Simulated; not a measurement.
# Tl3Se2: one candidate structure

Where does Tl3Se2 go from the start given, anti-tetradymite type (R-3m, No. 166)?

Method: DFT PBE, scalar-relativistic, plane waves, PAW.

**1. The starting structure**

The structure is trigonal, space group R-3m (No. 166). The conventional cell has a = 4.131 Å, b = 4.131 Å, c = 28.724 Å, α = 90.00°, β = 90.00°, γ = 120.00°. Around Tl (site symmetry -3m) lie 6 Se at 3.06 Å. Around Tl (site symmetry 3m) lie 3 Se at 2.90 Å. Se (site symmetry 3m) is surrounded by 6 Tl at 2.90 to 3.06 Å.

As a file:

```xyz
5
Lattice="2.0655 1.1925 9.5746 -2.0655 1.1925 9.5746 0.0000 -2.3850 9.5746" Properties=species:S:1:pos:R:3 pbc="T T T"
Tl    0.0000    0.0000    0.0000
Tl    0.0000    0.0000    6.0177
Tl    0.0000    0.0000   22.7063
Se    0.0000    0.0000   11.4896
Se    0.0000    0.0000   17.2344
```

**2. Quick check of gap, pressure and forces**

Contents of input.yaml:

```yaml
crystal:
  lattice:
    - [2.065501101, 1.1925176166, 9.5746453399]
    - [-2.065501101, 1.1925176166, 9.5746453399]
    - [0.0, -2.3850352332, 9.5746453399]
  atoms:
    - { symbol: Tl, position: [0.0, 0.0, 0.0] }
    - { symbol: Tl, position: [0.2095, 0.2095, 0.2095] }
    - { symbol: Tl, position: [0.7905, 0.7905, 0.7905] }
    - { symbol: Se, position: [0.4, 0.4, 0.4] }
    - { symbol: Se, position: [0.6, 0.6, 0.6] }
basis:
  ecutwfc: 420
kpoints:
  mp_grid: { grid: [6, 6, 6] }
hamiltonian:
  xc: pbe
scf:
  occupations: { method: gaussian, width: 0.1 }
  lower_state_search: "off"
output:
  forces: true
  stress: true
  eigenvalues: true
```

Started as:

```console
dft run input.yaml --threads 1 --pin off --max-ram 2560MiB --backend cpu --events-out ev --progress --plain --runs-dir out
```

Log, shortened:

```text
Warning: RAYON_NUM_THREADS=1 ignored (pool sized by the plan → 1); use --threads N
[...]
Pseudopotentials: kind: paw
Pseudopotential: Tl, paw, valence charge 13, recommended cutoff 420 eV (normal), Tl.paw
Pseudopotential: Se, paw, valence charge 16, recommended cutoff 420 eV (normal), Se.paw
Functional definition: PBE
[...]
Crystal: 5 atoms, lattice volume = 141.503 Å³
Basis set: ecut = 420 eV, 2755 PW (Γ), FFT grids on a1−a3, a2−a3, a3, exchange–correlation on 60×60×144 points (8 copies of the dense FFT grid, shifted against one another)
Bands: 43, of which v1, the nominal top of the filled ones, is band 36 counted from 1 (35 counted from 0)
Symmetry: 12 space group operations
Space group: R-3m (ITA 166), of the structure as read, at distance tolerance 5.2e-5 Å
k-points: 32 of 216
[...]
SCF iter   1: F=—  HF=-45272.031526 eV  |F-HF|=—  |Δ(HF+E_count)|=         —  Δρ=2.15e-3  dr2=1.25e-2  ethr=1.77e-3  ⟨swp⟩=6.8  Hψ=5639  notcnv=0
[...]
SCF iter   7: F=-45272.028207 eV  HF=-45272.028207 eV  |F-HF|=1.43e-9  |Δ(HF+E_count)|=   2.93e-8  Δρ=2.20e-6  dr2=7.66e-9  ethr=1.41e-10  ⟨swp⟩=8.1  Hψ=6074  notcnv=0
[...]
SCF converged after 7 iterations
Free energy (F): -45272.028207 eV
[...]
E sigma→0 (E₀):  -45272.023014 eV
Entropy (-TS):   -0.010386 eV (-2.077 meV/atom)
Fermi energy:    8.501288 eV
[...]
--- Forces (eV/Å), atoms counted from 1 ---
  atom   1  Tl     0.00000000     0.00000000     0.00000000
  atom   2  Tl     0.00000000    -0.00000000    -0.11517636
  atom   3  Tl     0.00000000     0.00000000     0.11517636
  atom   4  Se    -0.00000000    -0.00000000     0.11110396
  atom   5  Se     0.00000000     0.00000000    -0.11110396
[...]
--- Stress (GPa, compression-positive) ---
        4.003026       0.000000      -0.000000
        0.000000       4.003026       0.000000
        0.000000       0.000000       2.787336
  P = ⅓ Tr σ = 3.5978 GPa (35.978 kbar)
--- Band table (eV; the first three rows and the last of 32) ---
[...]
```

It took 8.2 s on 1 thread of Intel Xeon Platinum 8375C at 2.90GHz (Ice Lake), shared host; peak memory 0.52 GiB.

The probe gives pressure 3.6 GPa, largest force 0.12 eV/Å, gap on this mesh none (metal). By this gap the next run takes a mesh of 12×12×12.

**3. The relaxation**

input.yaml, as its differences from that of step 2:

```diff
@@ -14,3 +14,3 @@
 kpoints:
-  mp_grid: { grid: [6, 6, 6] }
+  mp_grid: { grid: [12, 12, 12] }
 hamiltonian:
@@ -19,3 +19,2 @@
   occupations: { method: gaussian, width: 0.1 }
-  lower_state_search: "off"
 output:
@@ -24 +23,6 @@
   eigenvalues: true
+relax:
+  adjacent_minimum: "off"
+  f_tol: 0.01
+  max_steps: 80
+  cell: { stress_tol: 0.05 }
```

Started as:

```console
dft run input.yaml --threads 1 --pin off --max-ram 2560MiB --backend cpu --events-out ev --progress --plain --runs-dir out
```

Log:

```text
Warning: RAYON_NUM_THREADS=1 ignored (pool sized by the plan → 1); use --threads N
basis.fft_grid_basis auto: the FFT boxes are laid along the combinations [[1, 0, -1], [0, 1, -1], [0, 0, 1]] of the cell's own vectors, 4.131, 4.131 and 9.867 Å long. The dense box has 30×30×72 points. Along the cell's own vectors, as sized, it would have 72×72×72, 5.76 times as many. Of the 12 symmetry operations that the crystal satisfies within crystal.symmetry.tolerance (time reversal apart; of a slab, those that keep its plane) the dense box along the cell's own vectors carries 12, and the one as laid loses 8 of those. basis.fft_grid_basis: typed keeps the cell's own vectors: state it where this run's energies or levels are differenced outside the engine with another run's, or held beside a run that keeps those vectors.
Engine: dft, x86_64-unknown-linux-gnu
Pseudopotentials: kind: paw
Pseudopotential: Tl, paw, valence charge 13, recommended cutoff 420 eV (normal), Tl.paw
Pseudopotential: Se, paw, valence charge 16, recommended cutoff 420 eV (normal), Se.paw
Functional definition: PBE
  parameter kappa = 0.804
  parameter beta = 0.06672455060314922
  exchange = pbe_x(kappa = kappa, mu = beta*pi^2/3)
  correlation = pbe_c(beta = beta)
Crystal: 5 atoms, lattice volume = 141.503 Å³
Basis set: ecut = 420 eV, 2755 PW (Γ), FFT grids on a1−a3, a2−a3, a3, exchange–correlation on 60×60×144 points (8 copies of the dense FFT grid, shifted against one another)
Bands: 43, of which v1, the nominal top of the filled ones, is band 36 counted from 1 (35 counted from 0)
Symmetry: 12 space group operations
Space group: R-3m (ITA 166), of the structure as read, at distance tolerance 5.2e-5 Å
k-points: 189 of 1728
Non-local potential: Tl, projectors of the file, l = 0: 2, l = 1: 2, l = 2: 2, l = 3: 1
Non-local potential: Se, projectors of the file, l = 0: 2, l = 1: 2, l = 2: 3, l = 3: 1
PAW form: soft (Blöchl's): semilocal exchange-correlation on the pseudo side does not see the compensation charge
PAW one-centre angular grid: Tl, 590 points (default); XC on 64 Gauss nodes
PAW one-centre angular grid: Se, 590 points (default); XC on 64 Gauss nodes
Initial density: superposition of atomic densities (neutral atoms: chi_scale 0, normalization atom), corrected by the library's trained network
Initial wavefunctions: pseudopotential atomic-orbital guess
Functional: x = pbe(κ = 0.804, μ = 0.2195149727645171), c = pbe(β = 0.06672455060314922)
SCF iter   1: F=—  HF=-45272.060452 eV  |F-HF|=—  |Δ(HF+E_count)|=         —  Δρ=2.02e-3  dr2=1.20e-2  ethr=1.77e-3  ⟨swp⟩=6.8  Hψ=33434  notcnv=0
preconditioner: auto → LDOS  [metal: Δε(μ)=0.006 eV  Ē_g=12.267 eV  σ=0.100 eV  W_gap=0.03  n_scr=36 (ndim 8)  ℏωp=22.3 eV  f_vac=0.025  D(μ)=1.60/eV (n_scr^D=4)  β→1.0]
SCF iter   2: F=—  HF=-45272.059345 eV  |F-HF|=—  |Δ(HF+E_count)|=   1.11e-3  Δρ=1.43e-3  dr2=8.02e-3  ethr=1.69e-5  ⟨swp⟩=2.0  Hψ=14459  notcnv=0  defer=1
SCF iter   3: F=—  HF=-45272.057536 eV  |F-HF|=—  |Δ(HF+E_count)|=   1.81e-3  Δρ=3.45e-4  dr2=2.47e-4  ethr=1.13e-5  ⟨swp⟩=2.0  Hψ=12376  notcnv=0  defer=1
SCF iter   4: F=—  HF=-45272.057492 eV  |F-HF|=—  |Δ(HF+E_count)|=   4.37e-5  Δρ=6.57e-5  dr2=1.06e-5  ethr=3.48e-7  ⟨swp⟩=2.0  Hψ=12324  notcnv=0  defer=1
SCF iter   5: F=—  HF=-45272.057484 eV  |F-HF|=—  |Δ(HF+E_count)|=   8.74e-6  Δρ=1.94e-5  dr2=6.19e-7  ethr=1.49e-8  ⟨swp⟩=2.0  Hψ=14424  notcnv=0  defer=1
SCF iter   6: F=-45272.057484 eV  HF=-45272.057484 eV  |F-HF|=1.16e-8  |Δ(HF+E_count)|=   1.98e-7  Δρ=5.48e-6  dr2=3.94e-8  ethr=1.41e-10  ⟨swp⟩=8.0  Hψ=38452  notcnv=0
SCF 1 converged in 6 iterations: F = -45272.057484 eV  dr2 = 3.94e-8
relax step   1: F+E_penalty+E_count = -45272.05748384 eV  Δ(F+E_penalty+E_count) = +0.000e0 eV  max|allowed force component| = 1.051e-1 eV/Å  Δτ_max = 0.0000 Å  P = +3.546 GPa  Ω = 141.503 Å³  (6 SCF iters, dr2 threshold 1.00e-7 eV, accepted)
Crystal: 5 atoms, lattice volume = 157.179 Å³
Basis set: ecut = 420 eV, 3093 PW (Γ), FFT grids on a1−a3, a2−a3, a3, exchange–correlation on 60×60×144 points (8 copies of the dense FFT grid, shifted against one another)
Initial density: handed on by an earlier stage of this run
Initial wavefunctions: those handed on with the density
iter 1 solved again at ethr=6.42e-4 eV; its pass at ethr=3.10e-3 eV (dr2=4.56e-1 eV) is discarded
SCF iter   1: F=—  HF=-45272.303775 eV  |F-HF|=—  |Δ(HF+E_count)|=         —  Δρ=6.48e-3  dr2=4.53e-1  ethr=6.42e-4  ⟨swp⟩=1.0  Hψ=46171  notcnv=0
preconditioner: auto → LDOS  [metal: Δε(μ)=0.007 eV  Ē_g=11.912 eV  σ=0.100 eV  W_gap=0.04  n_scr=36 (ndim 8)  ℏωp=21.2 eV  f_vac=0.048  D(μ)=1.78/eV (n_scr^D=4)  β→1.0]
SCF iter   2: F=—  HF=-45272.255822 eV  |F-HF|=—  |Δ(HF+E_count)|=   4.80e-2  Δρ=4.95e-3  dr2=1.27e-1  ethr=6.38e-4  ⟨swp⟩=3.8  Hψ=16451  notcnv=0  defer=4
SCF iter   3: F=—  HF=-45272.229079 eV  |F-HF|=—  |Δ(HF+E_count)|=   2.67e-2  Δρ=1.29e-3  dr2=6.61e-3  ethr=1.80e-4  ⟨swp⟩=2.2  Hψ=15915  notcnv=0  defer=283
SCF iter   4: F=—  HF=-45272.227700 eV  |F-HF|=—  |Δ(HF+E_count)|=   1.38e-3  Δρ=2.51e-4  dr2=2.14e-4  ethr=9.30e-6  ⟨swp⟩=2.0  Hψ=14072  notcnv=0  defer=283
SCF iter   5: F=—  HF=-45272.227664 eV  |F-HF|=—  |Δ(HF+E_count)|=   3.61e-5  Δρ=8.80e-5  dr2=2.06e-5  ethr=3.02e-7  ⟨swp⟩=2.0  Hψ=14524  notcnv=0  defer=283
SCF iter   6: F=—  HF=-45272.227661 eV  |F-HF|=—  |Δ(HF+E_count)|=   2.74e-6  Δρ=2.13e-5  dr2=8.64e-7  ethr=2.90e-8  ⟨swp⟩=3.0  Hψ=14833  notcnv=0  defer=283
SCF iter   7: F=-45272.227661 eV  HF=-45272.227661 eV  |F-HF|=5.63e-9  |Δ(HF+E_count)|=   2.38e-7  Δρ=5.49e-6  dr2=4.99e-8  ethr=7.04e-10  ⟨swp⟩=9.1  Hψ=39351  notcnv=0
SCF 2 converged in 7 iterations: F = -45272.227661 eV  dr2 = 4.99e-8
relax step   2: F+E_penalty+E_count = -45272.22766125 eV  Δ(F+E_penalty+E_count) = -1.702e-1 eV  max|allowed force component| = 1.470e-1 eV/Å  Δτ_max = 0.0332 Å  P = -0.129 GPa  Ω = 157.179 Å³  energy of the carried Pulay correction = -2.968e-3 eV  (7 SCF iters, dr2 threshold 5.00e-7 eV, accepted)
Crystal: 5 atoms, lattice volume = 157.991 Å³
Basis set: ecut = 420 eV, 3129 PW (Γ), FFT grids on a1−a3, a2−a3, a3, exchange–correlation on 60×60×144 points (8 copies of the dense FFT grid, shifted against one another)
iter 1 solved again at ethr=2.77e-5 eV; its pass at ethr=3.10e-3 eV (dr2=1.96e-2 eV) is discarded
SCF iter   1: F=—  HF=-45272.237915 eV  |F-HF|=—  |Δ(HF+E_count)|=         —  Δρ=1.96e-3  dr2=1.98e-2  ethr=2.77e-5  ⟨swp⟩=2.0  Hψ=37766  notcnv=0
preconditioner: auto → LDOS  [metal: Δε(μ)=0.021 eV  Ē_g=11.936 eV  σ=0.100 eV  W_gap=0.12  n_scr=36 (ndim 8)  ℏωp=21.1 eV  f_vac=0.043  D(μ)=1.83/eV (n_scr^D=4)  β→1.0]
SCF iter   2: F=—  HF=-45272.237562 eV  |F-HF|=—  |Δ(HF+E_count)|=   3.53e-4  Δρ=1.90e-3  dr2=1.28e-2  ethr=2.77e-5  ⟨swp⟩=2.1  Hψ=13843  notcnv=0
SCF iter   3: F=—  HF=-45272.234190 eV  |F-HF|=—  |Δ(HF+E_count)|=   3.37e-3  Δρ=2.03e-4  dr2=7.67e-5  ethr=1.81e-5  ⟨swp⟩=2.0  Hψ=12564  notcnv=0
SCF iter   4: F=—  HF=-45272.234177 eV  |F-HF|=—  |Δ(HF+E_count)|=   1.29e-5  Δρ=6.53e-5  dr2=1.37e-5  ethr=1.08e-7  ⟨swp⟩=2.0  Hψ=14845  notcnv=0
SCF iter   5: F=-45272.234174 eV  HF=-45272.234174 eV  |F-HF|=3.25e-8  |Δ(HF+E_count)|=   3.09e-6  Δρ=1.50e-5  dr2=4.33e-7  ethr=7.04e-10  ⟨swp⟩=5.7  Hψ=44647  notcnv=0
SCF 3 converged in 5 iterations: F = -45272.234174 eV  dr2 = 4.33e-7
relax step   3: F+E_penalty+E_count = -45272.23417373 eV  Δ(F+E_penalty+E_count) = -6.512e-3 eV  max|allowed force component| = 2.912e-2 eV/Å  Δτ_max = 0.0384 Å  P = +0.060 GPa  Ω = 157.991 Å³  energy of the carried Pulay correction = -3.108e-3 eV  (5 SCF iters, dr2 threshold 5.00e-7 eV, accepted)
Crystal: 5 atoms, lattice volume = 158.023 Å³
iter 1 solved again at ethr=4.92e-7 eV; its pass at ethr=3.10e-3 eV (dr2=3.50e-4 eV) is discarded
SCF iter   1: F=—  HF=-45272.234646 eV  |F-HF|=—  |Δ(HF+E_count)|=         —  Δρ=4.87e-4  dr2=3.59e-4  ethr=4.92e-7  ⟨swp⟩=2.3  Hψ=37011  notcnv=0
preconditioner: auto → LDOS  [metal: Δε(μ)=0.008 eV  Ē_g=11.928 eV  σ=0.100 eV  W_gap=0.05  n_scr=36 (ndim 8)  ℏωp=21.1 eV  f_vac=0.043  D(μ)=1.85/eV (n_scr^D=4)  β→1.0]
SCF iter   2: F=—  HF=-45272.234666 eV  |F-HF|=—  |Δ(HF+E_count)|=   2.00e-5  Δρ=3.95e-4  dr2=4.04e-4  ethr=4.92e-7  ⟨swp⟩=2.0  Hψ=14871  notcnv=0
SCF iter   3: F=—  HF=-45272.234529 eV  |F-HF|=—  |Δ(HF+E_count)|=   1.38e-4  Δρ=3.36e-5  dr2=1.57e-6  ethr=4.92e-7  ⟨swp⟩=2.4  Hψ=12796  notcnv=0
SCF iter   4: F=—  HF=-45272.234528 eV  |F-HF|=—  |Δ(HF+E_count)|=   1.20e-6  Δρ=1.14e-5  dr2=2.17e-7  ethr=2.21e-9  ⟨swp⟩=2.0  Hψ=14870  notcnv=0
SCF iter   5: F=-45272.234528 eV  HF=-45272.234528 eV  |F-HF|=3.53e-9  |Δ(HF+E_count)|=  8.66e-10  Δρ=2.99e-6  dr2=1.77e-8  ethr=7.46e-11  ⟨swp⟩=6.3  Hψ=41758  notcnv=0
SCF 4 converged in 5 iterations: F = -45272.234528 eV  dr2 = 1.77e-8
relax step   4: F+E_penalty+E_count = -45272.23452763 eV  Δ(F+E_penalty+E_count) = -3.539e-4 eV  max|allowed force component| = 7.756e-3 eV/Å  Δτ_max = 0.0086 Å  P = +0.002 GPa  Ω = 158.023 Å³  energy of the carried Pulay correction = -3.114e-3 eV  (5 SCF iters, dr2 threshold 5.30e-8 eV, accepted)
Initial wavefunctions: pseudopotential atomic-orbital guess (no wavefunctions were taken with the density)
iter 1 solved again at ethr=7.51e-8 eV; its pass at ethr=3.10e-3 eV (dr2=5.33e-5 eV) is discarded
SCF iter   1: F=—  HF=-45272.220549 eV  |F-HF|=—  |Δ(HF+E_count)|=         —  Δρ=7.56e-4  dr2=3.07e-5  ethr=7.51e-8  ⟨swp⟩=2.9  Hψ=52425  notcnv=0
preconditioner: auto → LDOS  [metal: Δε(μ)=0.010 eV  Ē_g=11.932 eV  σ=0.100 eV  W_gap=0.06  n_scr=36 (ndim 8)  ℏωp=21.1 eV  f_vac=0.043  D(μ)=1.85/eV (n_scr^D=4)  β→1.0]
SCF iter   2: F=—  HF=-45272.237027 eV  |F-HF|=—  |Δ(HF+E_count)|=   1.65e-2  Δρ=5.77e-5  dr2=8.02e-6  ethr=4.32e-8  ⟨swp⟩=2.0  Hψ=12974  notcnv=0
SCF iter   3: F=—  HF=-45272.237020 eV  |F-HF|=—  |Δ(HF+E_count)|=   6.13e-6  Δρ=2.05e-5  dr2=7.24e-7  ethr=1.13e-8  ⟨swp⟩=2.7  Hψ=12738  notcnv=0
SCF iter   4: F=—  HF=-45272.237026 eV  |F-HF|=—  |Δ(HF+E_count)|=   5.80e-6  Δρ=1.34e-5  dr2=4.25e-7  ethr=1.02e-9  ⟨swp⟩=2.0  Hψ=12947  notcnv=0
SCF iter   5: F=—  HF=-45272.237026 eV  |F-HF|=—  |Δ(HF+E_count)|=   1.22e-7  Δρ=1.53e-6  dr2=4.00e-9  ethr=5.99e-10  ⟨swp⟩=2.1  Hψ=12586  notcnv=0
SCF iter   6: F=—  HF=-45272.237026 eV  |F-HF|=—  |Δ(HF+E_count)|=   4.04e-9  Δρ=4.59e-7  dr2=4.50e-10  ethr=5.63e-12  ⟨swp⟩=2.0  Hψ=14726  notcnv=0
SCF iter   7: F=-45272.237026 eV  HF=-45272.237026 eV  |F-HF|=1.46e-11  |Δ(HF+E_count)|=  5.82e-11  Δρ=6.55e-8  dr2=7.77e-12  ethr=1.00e-12  ⟨swp⟩=2.5  Hψ=30560  notcnv=0
SCF 5 converged in 7 iterations: F = -45272.237026 eV  dr2 = 7.77e-12
relax step   5: F+E_penalty+E_count = -45272.23702618 eV  Δ(F+E_penalty+E_count) = -2.499e-3 eV  max|allowed force component| = 8.116e-3 eV/Å  Δτ_max = 0.0000 Å  P = -0.010 GPa  Ω = 158.023 Å³  stress off target by 1.49e-2 GPa  SCF on the basis re-selected at this cell (its energy is not comparable with the rows above)  (7 SCF iters)
basis re-selected at this cell: Δ(F+E_penalty+E_count) = -2.499e-3 eV, ΔP = -0.012 GPa vs the last step (what re-selecting the basis moved, of the pressure what is left beyond the Pulay correction that the steps carried, after the strain that the cell walked since its last selection, with what the two solves' SCF thresholds leave and, on support functions, any second-order correction that the steps lacked; it is no measure of the basis error at this ecutwfc). This SCF's stress stands 1.49e-2 GPa from its target on what of the cell is left free (relax.cell.stress_tol is 5.00e-2 GPa) and its largest allowed force component is 8.12e-3 eV/Å (relax.f_tol is 1.00e-2 eV/Å): within both
SCF converged after 7 iterations
Free energy (F): -45272.237026 eV
Harris-Foulkes:  -45272.237026 eV  (|F-HF|=1.46e-11)
Internal energy: -45272.227775 eV  (E = F + TS)
E sigma→0 (E₀):  -45272.232401 eV
Entropy (-TS):   -0.009251 eV (-1.850 meV/atom)
Fermi energy:    6.999356 eV
--- Per-component energies (eV) ---
  E_band       = -855.755981
  E_kinetic    = 1235.182426
  E_local      = -8338.685875  (includes V_loc(G=0)·N_el)
  E_nonlocal   = -238.483112
  E_hartree    = 3743.768031
  E_xc         = -898.798742
  E_vxc        = -620.018734  (∫ρ·V_xc dr)
  E_paw        = -34315.668913  (= ΣΔE_a)
  E_vpaw       = -381.285732  (= ΣTr[D̂ρ^β])
  E_aug_tail   = -0.001086  (compensation charges beyond the density's cutoff)
  E_ewald      = -6459.540503
  E_smearing   = -0.009251  (= −TS)
  E_closure    = -0.000000  (closes the sum)
  Σ components = -45272.237026   (vs F -45272.237026, Δ=0.00e0)
--- Forces (eV/Å), atoms counted from 1 ---
  atom   1  Tl     0.00000000     0.00000000     0.00000000
  atom   2  Tl     0.00000000     0.00000000    -0.00245084
  atom   3  Tl    -0.00000000    -0.00000000     0.00245084
  atom   4  Se     0.00000000     0.00000000     0.00811638
  atom   5  Se    -0.00000000    -0.00000000    -0.00811638
  max |Σ_I F_I| component: 1.73e-18 eV/Å
--- Stress (GPa, compression-positive) ---
       -0.014884       0.000000       0.000000
        0.000000      -0.014884      -0.000000
        0.000000      -0.000000      -0.001677
  P = ⅓ Tr σ = -0.0105 GPa (-0.105 kbar)
--- Band table (eV; the first three rows and the last of 189) ---
  k-point 0: bands = ["-39.8997", "-39.8996", "-39.8913", "-39.8913", "-39.8913", "-39.8913", "-39.8638", "-39.8638", "-39.8638", "-39.8638", "-5.4863", "-5.2534", "-3.8615", "-3.8615", "-3.7666", "-3.7531", "-3.7531", "-3.6607", "-3.6463", "-3.6463", "-3.6090", "-3.6090", "-3.5454", "-3.5454", "-3.5153", "-3.4823", "-3.4823", "0.2919", "2.1911", "2.7310", "6.0693", "6.0693", "6.1808", "6.1808", "6.8137", "7.4659", "9.6224", "10.4475", "11.2607", "11.2607", "11.3604", "11.3604", "13.8279"]
  k-point 1: bands = ["-39.8996", "-39.8996", "-39.8913", "-39.8913", "-39.8913", "-39.8913", "-39.8638", "-39.8638", "-39.8638", "-39.8638", "-5.4646", "-5.2559", "-3.8590", "-3.8454", "-3.7561", "-3.7524", "-3.7465", "-3.6614", "-3.6504", "-3.6504", "-3.6066", "-3.5997", "-3.5413", "-3.5397", "-3.5117", "-3.4824", "-3.4770", "0.3562", "2.1346", "2.7163", "5.7606", "5.9570", "5.9680", "6.1722", "7.1078", "7.5096", "9.4367", "10.0761", "10.9934", "11.4392", "11.7946", "11.8088", "13.1933"]
  k-point 2: bands = ["-39.8996", "-39.8996", "-39.8913", "-39.8913", "-39.8913", "-39.8913", "-39.8638", "-39.8638", "-39.8637", "-39.8637", "-5.4063", "-5.2617", "-3.8534", "-3.8126", "-3.7554", "-3.7286", "-3.7236", "-3.6658", "-3.6564", "-3.6522", "-3.6024", "-3.5740", "-3.5328", "-3.5261", "-3.5001", "-3.4824", "-3.4484", "0.5439", "1.9612", "2.6478", "5.2875", "5.7453", "5.7722", "6.0782", "6.8372", "7.6458", "9.2636", "9.9376", "10.8353", "11.6720", "11.9475", "12.3743", "12.6343"]
  k-point 188: bands = ["-39.8997", "-39.8996", "-39.8913", "-39.8913", "-39.8913", "-39.8913", "-39.8638", "-39.8638", "-39.8638", "-39.8638", "-5.4536", "-5.2906", "-3.8592", "-3.8592", "-3.7755", "-3.7562", "-3.7562", "-3.6561", "-3.6417", "-3.6417", "-3.6185", "-3.6185", "-3.5386", "-3.5386", "-3.5152", "-3.4834", "-3.4834", "0.6714", "1.2381", "3.5253", "6.0506", "6.0506", "6.1829", "6.2027", "6.2027", "8.3920", "8.5776", "10.7831", "10.7831", "12.1016", "12.2971", "12.4361", "12.4361"]
--- Relaxed structure (4 steps of the walk, 4 accepted, 1 SCFs on fresh bases) ---
  F+E_penalty+E_count = -45272.23702618 eV   max|allowed force component| = 8.116e-3 eV/Å   (the final SCF, on the basis selected at the relaxed cell)
  cell:  # Å, volume = 158.0230 Å³
    - [2.1790797615276714, 1.2580922869036661, 9.606900809491032]
    - [-2.1790797615276714, 1.2580922869036661, 9.606900809491032]
    - [-2.088972812707434e-34, -2.516184573807334, 9.606900809491032]
  atoms:
    - { symbol: Tl, position: [6.039295849938722e-20, 6.039295849938737e-20, 6.039295849938733e-20] }
    - { symbol: Tl, position: [0.21092263734685376, 0.21092263734685376, 0.21092263734685382] }
    - { symbol: Tl, position: [0.7890773626531461, 0.7890773626531461, 0.7890773626531463] }
    - { symbol: Se, position: [0.4016486922675392, 0.4016486922675392, 0.40164869226753924] }
    - { symbol: Se, position: [0.5983513077324608, 0.5983513077324608, 0.5983513077324608] }
```

It took 4.7 min on 1 thread of Intel Xeon Platinum 8375C at 2.90GHz (Ice Lake), shared host; peak memory 1.1 GiB.

Relaxation path:

```
step  E - E(step 1) (eV/cell)  largest force component (eV/Å)  pressure (GPa)  volume (Å³)
   1                   0.0000                          0.1051            3.55       141.50
   2                  -0.1702                          0.1470           -0.13       157.18
   3                  -0.1767                          0.0291            0.06       157.99
   4                  -0.1770                          0.0078            0.00       158.02
   5                  -0.1795                          0.0081           -0.01       158.02
```

Step 1 is the start. Step 5 repeats the geometry before it on a plane-wave basis chosen anew for that cell, so its energy need not be comparable with the rows above.

Lengths and angles in the start's conventional setting:

|  | before | after | change |
| --- | --- | --- | --- |
| a (Å) | 4.131 | 4.358 | +5.5 % |
| b (Å) | 4.131 | 4.358 | +5.5 % |
| c (Å) | 28.724 | 28.821 | +0.3 % |
| volume (Å³/atom) | 28.30 | 31.60 | +11.7 % |
| shortest distance (Å) | 2.896 | 2.960 | +2.2 % |
| space group (0.01 Å) | R-3m | R-3m | same |


The run keeps the 12 symmetry operations of the start, so it could not have lowered the symmetry.

(Part 1 of 2 ends here.)
